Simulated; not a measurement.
# ScPt4: forces, levels, charges and fields

Aim: for ScPt4, a borrowed structure type, volume estimated, find its forces and stress, its levels, and how its atoms share the electrons. The atoms and the cell stay fixed.

Program: an electronic-structure code. Level of theory: DFT, PBE, no spin polarisation, plane waves, PAW. These are calculated values, not measurements.

## 1. The structure

Symmetry: I4/m, No. 87, tetragonal system. Conventional cell: a = 6.104 Å, b = 6.104 Å, c = 3.778 Å, α = 90.00°, β = 90.00°, γ = 90.00°. Pt (site symmetry m) has 9 Pt at 2.70 to 2.73 Å and 3 Sc at 2.70 to 2.73 Å as nearest neighbours. Sc (site symmetry 4/m) has 12 Pt at 2.70 to 2.73 Å as nearest neighbours.

The coordinates stand in the input below.

Its first density is an earlier solution for the same cell, read from a checkpoint.

## 2. The calculation

Contents of input.yaml:

```yaml
crystal:
  lattice:
    - [0.0, 0.0, 3.777896]
    - [3.052142, -3.052142, 1.888948]
    - [3.052142, 3.052142, -1.888948]
  atoms:
    - { symbol: Pt, position: [0.4, 0.8, 0.6] }
    - { symbol: Pt, position: [0.2, 0.4, 0.8] }
    - { symbol: Pt, position: [0.6, 0.2, 0.4] }
    - { symbol: Pt, position: [0.8, 0.6, 0.2] }
    - { symbol: Sc, position: [0.0, 0.0, 0.0] }
  symmetry: { tolerance: 0.0003 }
kpoints:
  mp_grid: { grid: [8, 8, 8], shift: [0, 0, 0] }
  band_path:
    path:
      - [0.0, 0.0, 0.0]
      - [0.0, 0.0, 0.5]
      - [0.0, 0.5, 0.5]
      - [0.0, 0.0, 0.0]
      - [0.69151401, 0.345757, -0.345757]
      - [0.30848599, 0.654243, 0.345757]
      - [0.0, 0.5, 0.5]
      - [0.0, 0.0, 0.5]
      - [0.5, 0.25, 0.25]
      - [0.5, 0.5, 0.0]
      - [0.0, 0.0, 0.0]
    npoints: 6
magnetization:
  spin_polarized: false
scf:
  occupations: { method: cold, width: 0.0103 }
  lower_state_search: "off"
  max_iter: 200
hamiltonian:
  pseudopotentials: { kind: paw }
  xc: pbe
basis:
  ecutwfc: 420
  fft_grid_basis: typed
output:
  forces: true
  stress: true
  eigenvalues: true
  bader: true
  populations: true
  elf: true
  write_potential: true
  volumetric_format: npy
  dos:
    e_range: [-12, 8]
    de: 0.05
    projected: { site_lists: { Pt: [Pt], Sc: [Sc] } }
checkpoint:
  read: saved_state
```

Launch:

```
$ dft run input.yaml --threads 1 --pin off --max-ram 2560MiB --backend cpu --events-out ev --progress --plain --runs-dir out
```

What it wrote:

```text
Warning: checkpoint.read: basis.xc_grid differs: saved 1, current 2 (points along each axis for each point of the dense box; where the key is left out runs that use forces, runs that use the stress, dielectric runs by a finite field, finite-displacement phonons, runs of phonons.displacement_patterns under a GGA or a meta-GGA, phonons by method: dfpt, dielectric runs by the response, runs on support functions, runs on PAW files under a meta-GGA or a hybrid on one, runs at kind: all_electron or under a hybrid on a GGA, runs under a text's formulas of a gradient, and runs on PAW files that evaluate rPW86 or Becke's exchange or LYP's correlation can take a finer level, which can go by the root key accuracy; a number is taken as typed: the saved number, typed, holds this deck to the state's level, where the deck is accepted there); the SCF iterates at this deck's level from the saved density; a trajectory continued from that state goes on on another energy surface; basis.xc_grid: 1, typed and accepted, keeps it on the saved one
Warning: RAYON_NUM_THREADS=1 ignored (pool sized by the plan → 1); use --threads N
Engine: dft, x86_64-unknown-linux-gnu
Pseudopotentials: kind: paw
Pseudopotential: Pt, paw, valence charge 18, recommended cutoff 420 eV (normal), Pt.paw
Pseudopotential: Sc, paw, valence charge 11, recommended cutoff 420 eV (normal), Sc.paw
Functional definition: PBE
  parameter kappa = 0.804
  parameter beta = 0.06672455060314922
  exchange = pbe_x(kappa = kappa, mu = beta*pi^2/3)
  correlation = pbe_c(beta = beta)
Crystal: 5 atoms, lattice volume = 70.387 Å³
Basis set: ecut = 420 eV, 1383 PW (Γ), exchange–correlation on 54×64×64 points (8 copies of the dense FFT grid, shifted against one another)
Bands: 50, of which v1, the nominal top of the filled ones, is band 42 counted from 1 (41 counted from 0)
Symmetry: 8 space group operations
Space group: I4/m (ITA 87), of the structure as read, at distance tolerance 1.2e-3 Å
k-points: 78 of 512
Non-local potential: Pt, projectors of the file, l = 0: 3, l = 1: 2, l = 2: 2, l = 3: 1
Non-local potential: Sc, projectors of the file, l = 0: 3, l = 1: 2, l = 2: 3, l = 3: 1
PAW form: soft (Blöchl's): semilocal exchange-correlation on the pseudo side does not see the compensation charge
PAW one-centre angular grid: Pt, 590 points (default); XC on 64 Gauss nodes
PAW one-centre angular grid: Sc, 590 points (default); XC on 64 Gauss nodes
Initial density: read from a saved state, or passed on in memory by an earlier SCF of this step, an earlier step, the calling program or the single point that the run made first
Initial wavefunctions: pseudopotential atomic-orbital guess
Functional: x = pbe(κ = 0.804, μ = 0.2195149727645171), c = pbe(β = 0.06672455060314922)
iter 1 solved again at ethr=3.31e-6 eV; its pass at ethr=3.10e-3 eV (dr2=2.75e-3 eV) is discarded
SCF iter   1: F=—  HF=-52230.150317 eV  |F-HF|=—  |Δ(HF+E_count)|=         —  Δρ=2.73e-3  dr2=3.07e-3  ethr=3.31e-6  ⟨swp⟩=3.2  Hψ=20038  notcnv=0
preconditioner: auto → Kerker (q_TF=auto, 2.804 Å⁻¹)  [metal: Δε(μ)=0.009 eV  Ē_g=10.193 eV  σ=0.010 eV  W_gap=0.48  n_scr=16 (ndim 8)  ℏωp=31.0 eV  f_vac=0.000  D(μ)=3.10/eV (n_scr^D=16)]
SCF iter   2: F=—  HF=-52230.150349 eV  |F-HF|=—  |Δ(HF+E_count)|=   3.19e-5  S|Δr|=    0.00e0  Δρ=1.41e-3  dr2=8.30e-4  ethr=3.31e-6  ⟨swp⟩=1.0  Hψ=3900  notcnv=0
SCF iter   3: F=—  HF=-52230.150370 eV  |F-HF|=—  |Δ(HF+E_count)|=   2.10e-5  S|Δr|=    0.00e0  Δρ=1.54e-4  dr2=1.31e-5  ethr=9.99e-7  ⟨swp⟩=2.3  Hψ=5406  notcnv=0
SCF iter   4: F=—  HF=-52230.150369 eV  |F-HF|=—  |Δ(HF+E_count)|=   1.12e-6  S|Δr|=    0.00e0  Δρ=2.91e-5  dr2=8.02e-7  ethr=1.58e-8  ⟨swp⟩=2.0  Hψ=5767  notcnv=0
SCF iter   5: F=-52230.150369 eV  HF=-52230.150369 eV  |F-HF|=1.77e-8  |Δ(HF+E_count)|=   3.36e-8  S|Δr|=    0.00e0  Δρ=6.05e-6  dr2=3.14e-8  ethr=1.20e-10  ⟨swp⟩=8.1  Hψ=22678  notcnv=0
SCF 1 converged in 5 iterations: F = -52230.150369 eV  dr2 = 3.14e-8
NSCF: frozen V_eff on 61 k-points
SCF converged after 5 iterations
Stability not checked: this state was not tested for a lower state beside it, because cold or Methfessel-Paxton smearing, or corrected tetrahedra, fill the levels in a way that the test cannot read (fill_not_monotonic; see scf.lower_state_search)
Free energy (F): -52230.150369 eV
Harris-Foulkes:  -52230.150369 eV  (|F-HF|=1.77e-8)
Internal energy: -52230.150305 eV  (E = F + TS)
E sigma→0 (E₀):  -52230.150348 eV
Entropy (-TS):   -0.000063 eV (-0.013 meV/atom)
Fermi energy:    23.998101 eV
--- Per-component energies (eV) ---
  E_band       = -499.251968
  E_kinetic    = 2842.136115
  E_local      = -6393.318950  (includes V_loc(G=0)·N_el)
  E_nonlocal   = 881.318336
  E_hartree    = 2401.072382
  E_xc         = -1163.582075
  E_vxc        = -1356.878199  (∫ρ·V_xc dr)
  E_paw        = -38774.128644  (= ΣΔE_a)
  E_vpaw       = -1274.657212  (= ΣTr[D̂ρ^β])
  E_aug_tail   = 0.000751  (compensation charges beyond the density's cutoff)
  E_ewald      = -12023.648220
  E_smearing   = -0.000063  (= −TS)
  E_closure    = 0.000000  (closes the sum)
  Σ components = -52230.150369   (vs F -52230.150369, Δ=0.00e0)
--- Forces (eV/Å), atoms counted from 1 ---
  atom   1  Pt    -0.08017943     0.19391795     0.00000000
  atom   2  Pt    -0.19391795    -0.08017943     0.00000000
  atom   3  Pt     0.08017943    -0.19391795    -0.00000000
  atom   4  Pt     0.19391795     0.08017943     0.00000000
  atom   5  Sc    -0.00000000     0.00000000     0.00000000
  max |Σ_I F_I| component: 2.78e-17 eV/Å
--- Stress (GPa, compression-positive) ---
       39.136566       0.000001       0.000000
       -0.000001      39.136566       0.000000
        0.000000      -0.000000      44.712173
  P = ⅓ Tr σ = 40.9951 GPa (409.951 kbar)
--- Band table (eV; the first three rows and the last of 78) ---
  k-point 0: bands = ["-74.6498", "-74.6026", "-74.6026", "-74.6026", "-29.1160", "-29.0717", "-28.9764", "-28.9764", "-28.9460", "-28.9457", "-28.9457", "-28.8406", "-28.7993", "-28.6790", "-28.6771", "-28.6771", "-24.7194", "-3.4835", "-3.4835", "-3.4682", "13.7539", "17.8616", "17.8616", "18.2764", "18.4641", "18.5961", "18.8562", "18.9475", "18.9475", "19.4271", "19.4271", "19.7085", "19.7104", "20.8457", "20.8457", "21.9795", "22.2472", "22.2472", "22.3169", "22.8718", "23.9133", "23.9700", "25.7129", "26.6983", "27.5303", "27.5303", "28.5985", "28.5985", "30.2420", "30.8046"]
  k-point 1: bands = ["-74.6485", "-74.6067", "-74.6024", "-74.6001", "-29.1189", "-29.0638", "-28.9881", "-28.9828", "-28.9659", "-28.9460", "-28.8994", "-28.8400", "-28.7936", "-28.6929", "-28.6829", "-28.6776", "-24.7181", "-3.4866", "-3.4825", "-3.4674", "13.9278", "17.5430", "17.8471", "17.9840", "18.3984", "18.4824", "18.7602", "19.0320", "19.0323", "19.3907", "19.4825", "19.7014", "20.4815", "20.7725", "20.9425", "21.8733", "22.0360", "22.2780", "22.5275", "22.9679", "23.7411", "23.9322", "25.5384", "26.6678", "27.4644", "27.6608", "28.1797", "28.5580", "30.3078", "31.3775"]
  k-point 2: bands = ["-74.6447", "-74.6122", "-74.6017", "-74.5991", "-29.1303", "-29.0334", "-29.0217", "-28.9931", "-28.9467", "-28.9451", "-28.8535", "-28.8383", "-28.7812", "-28.7374", "-28.6941", "-28.6793", "-24.7153", "-3.4940", "-3.4801", "-3.4657", "14.4228", "17.0607", "17.5411", "17.7547", "18.0465", "18.4226", "18.5044", "19.0234", "19.2066", "19.3830", "19.8677", "19.9235", "20.6274", "21.1671", "21.2214", "21.7195", "21.9233", "22.1756", "22.7450", "23.3483", "23.4314", "23.8785", "25.2790", "26.6787", "27.2632", "27.5871", "27.9070", "28.4067", "29.8558", "32.6984"]
  k-point 77: bands = ["-74.6250", "-74.6108", "-74.6108", "-74.6108", "-29.1560", "-29.0896", "-29.0621", "-29.0621", "-28.8739", "-28.8448", "-28.8084", "-28.8084", "-28.8048", "-28.7248", "-28.7201", "-28.7201", "-24.7084", "-3.5239", "-3.4820", "-3.4820", "16.4628", "17.1727", "17.5982", "17.5982", "18.1236", "18.6175", "19.0298", "19.2546", "19.2546", "20.1126", "20.6006", "20.6006", "20.7942", "20.8087", "20.9414", "21.1503", "21.1503", "21.7171", "22.4697", "22.6966", "22.6966", "24.6439", "24.6518", "24.6518", "26.6820", "26.8434", "28.5402", "28.7659", "28.7659", "28.8900"]
--- Löwdin populations: 5 sites ---
  site symbol       q [e]
     0     Pt     17.8859
     1     Pt     17.8859
     2     Pt     17.8859
     3     Pt     17.8859
     4     Sc     10.8093
  spilling = 0.007796 (of n_electrons = 83.000000)
--- Bader charges: 5 sites ---
  site symbol  charge [e]  shift [e]
     0     Pt     -0.3880     0.0001
     1     Pt     -0.3880     0.0001
     2     Pt     -0.3880     0.0001
     3     Pt     -0.3880     0.0001
     4     Sc      1.5520     0.0005
  estimated error of the sums over rays = 2.9e-4 e
```

Run time: 69 s. Hardware: 1 thread of an x86-64 CPU, shared host; peak memory 0.59 GiB.

## 3. Forces on the atoms, stress on the cell

Sizes of the largest forces and where they point against the nearest neighbour:

```csv
atom,force (eV/Å),nearest,distance (Å),direction
Pt1,0.210,Pt3,2.70,(others are as near)
Pt3,0.210,Pt1,2.70,(others are as near)
Pt2,0.210,Pt4,2.70,(others are as near)
Pt4,0.210,Pt2,2.70,(others are as near)
```

Principal stresses (compression positive): 39.14, 39.14, 44.71 GPa; their mean, the pressure, is 41.00 GPa.

## 4. Bands along the path

From bands.tsv, levels at the corners of the path, in eV from the Fermi level:

```csv
point,band 40,band 41,band 42,band 43,band 44,band 45
Γ,-1.13,-0.09,-0.03,1.72,2.70,3.53
X,-0.78,-0.34,-0.08,2.20,2.55,2.75
M,-0.55,-0.35,-0.35,0.40,0.40,2.65
Γ,-1.13,-0.09,-0.03,1.72,2.70,3.53
Z,-0.42,-0.42,0.27,0.38,0.38,2.01
Z0,-0.42,-0.42,0.27,0.38,0.38,2.01
M,-0.55,-0.35,-0.35,0.40,0.40,2.65
X,-0.78,-0.34,-0.08,2.20,2.55,2.75
P,-1.35,-0.14,-0.14,0.10,0.50,3.54
N,-0.62,-0.57,-0.11,0.22,0.53,2.79
Γ,-1.13,-0.09,-0.03,1.72,2.70,3.53
```

The same bands between the corners:

```
distance (1/Å)  band 42  band 43
          0.00    -0.03     1.72
          0.24    -0.09     1.44
          0.49    -0.13     1.31
          0.73    -0.08     2.20
          0.97    -0.12     0.88
          1.21    -0.23     0.35
          1.46    -0.35     0.40
          1.80    -0.17     0.18
          2.14    -0.07     1.09
          2.48    -0.03     1.72
          2.87     0.59     2.14
          3.25     0.75     0.84
          3.64     0.27     0.38
          4.04     0.07     0.26
          4.44     0.07     0.26
          4.85     0.27     0.38
          5.02     0.35     0.36
          5.19    -0.03     0.36
          5.36    -0.35     0.40
          5.60    -0.23     0.35
          5.84    -0.12     0.88
          6.09    -0.08     2.20
          6.36    -0.14     0.95
          6.64    -0.09     0.45
          6.92    -0.14     0.10
          7.09    -0.10     0.14
          7.26    -0.31     0.32
          7.43    -0.11     0.22
          7.76     0.55     0.85
          8.08     0.33     1.70
          8.41    -0.03     1.72
```

## 5. States by energy

States per cell by energy window, from dos.tsv and pdos.tsv (tetrahedra; eV from the Fermi level):

```csv
from,to,total,Pt s,Pt d,Sc d
-8.0,-7.0,2.19,0.83,1.18,0.11
-7.0,-6.0,5.80,0.73,4.61,0.27
-6.0,-5.0,5.75,0.24,5.11,0.22
-5.0,-4.0,5.85,0.19,5.29,0.20
-4.0,-3.0,6.91,0.28,6.13,0.24
-3.0,-2.0,5.89,0.25,5.07,0.34
-2.0,-1.0,5.49,0.22,4.67,0.37
-1.0,0.0,4.03,0.16,3.48,0.23
0.0,1.0,3.31,0.46,1.74,0.77
1.0,2.0,1.19,0.14,0.37,0.49
2.0,3.0,1.95,0.12,0.42,1.16
```

## 6. Atomic charges

By element, from the tables in the log (a charge is positive for electrons lost): Löwdin charges also hold the electrons that the projection spills.

```csv
element,atoms,Bader charge (e),Bader volume (Å³),Löwdin charge (e)
Pt,4,-0.39,15.5,+0.11
Sc,1,+1.55,8.4,+0.19
```

Löwdin charges rest on a small set of atomic orbitals that misses 0.8 % of the electrons, so they need not add up to the cell's charge and can differ from Bader's even in sign.

## 7. Fields in real space

Maps in the plane spanned by a and c at height 0.400 along b (axes of the input's cell), one cell: a runs left to right (11 points from zero), c bottom to top (14 points), 114° apart. These are the smooth PAW fields, not the true ones near the nuclei.

Valence density. Values in e/Å³, 14 rows by 11 columns:
```
 0.54  1.62  4.49  6.00  3.92  1.27  0.46  0.28  0.24  0.24  0.30
 1.36  5.62 10.10 10.20  5.77  1.42  0.40  0.21  0.17  0.21  0.39
 3.12  8.98 11.90 10.10  4.43  0.86  0.29  0.18  0.17  0.25  0.62
 3.50  7.91  9.05  5.63  1.58  0.44  0.24  0.20  0.21  0.31  0.80
 1.96  3.70  3.26  1.38  0.52  0.32  0.29  0.29  0.29  0.35  0.68
 0.71  0.88  0.67  0.43  0.35  0.40  0.49  0.49  0.39  0.35  0.45
 0.36  0.36  0.32  0.32  0.44  0.73  0.96  0.76  0.46  0.33  0.32
 0.34  0.33  0.32  0.39  0.69  1.30  1.45  0.86  0.45  0.32  0.32
 0.55  0.46  0.39  0.49  0.88  1.41  1.19  0.65  0.41  0.41  0.51
 0.97  0.62  0.43  0.48  0.70  0.83  0.63  0.45  0.46  0.70  1.04
 1.13  0.59  0.38  0.37  0.42  0.42  0.36  0.39  0.60  1.16  1.60
 0.78  0.43  0.32  0.31  0.33  0.32  0.31  0.40  0.70  1.23  1.31
 0.46  0.36  0.37  0.45  0.47  0.40  0.35  0.40  0.59  0.78  0.69
 0.37  0.51  0.93  1.53  1.33  0.71  0.42  0.36  0.39  0.41  0.37
```

ELF. Ten even steps from '0' (0.17) to '9' (0.69):
```
24897322112
48998420002
79998310012
79984100012
57731111111
23211111111
11111232111
11111442111
11112431111
32212311123
42111111245
21111111244
22111122243
22243222222
```

Atoms within 0.2 Å of the plane, in fractions of a and c: Pt at (0.20, 0.80).

Along short contacts, where the density is least:

```csv
contact,length (Å),minimum at (fraction),density (e/Å³),ELF
Pt1–Pt2,2.701,0.50,0.427,0.27
Pt1–Sc5,2.701,0.55,0.290,0.16
```

## 8. What came out

| quantity | value |
| --- | --- |
| largest force | 0.210 eV/Å on Pt |
| pressure | 41.0 GPa |
| formation energy (elements from separate runs) | -0.45 eV/atom |
| character | metal |
| density of states, mean within 0.25 eV of the Fermi level | 3.7 per eV per cell |
| Bader charges | Pt -0.39, Sc +1.55 e |

What this shows: The atoms are not at rest: the largest force, 0.21 eV/Å, acts on Pt. Set against separate runs on the elements (Pt fcc, Sc hcp), it forms at -0.45 eV per atom, so it is bound against them, though other compounds may compete. Sc loses most charge (+1.55 e on average) and Pt gains most (-0.39 e).

Limits of this run: atoms or cell far from equilibrium.
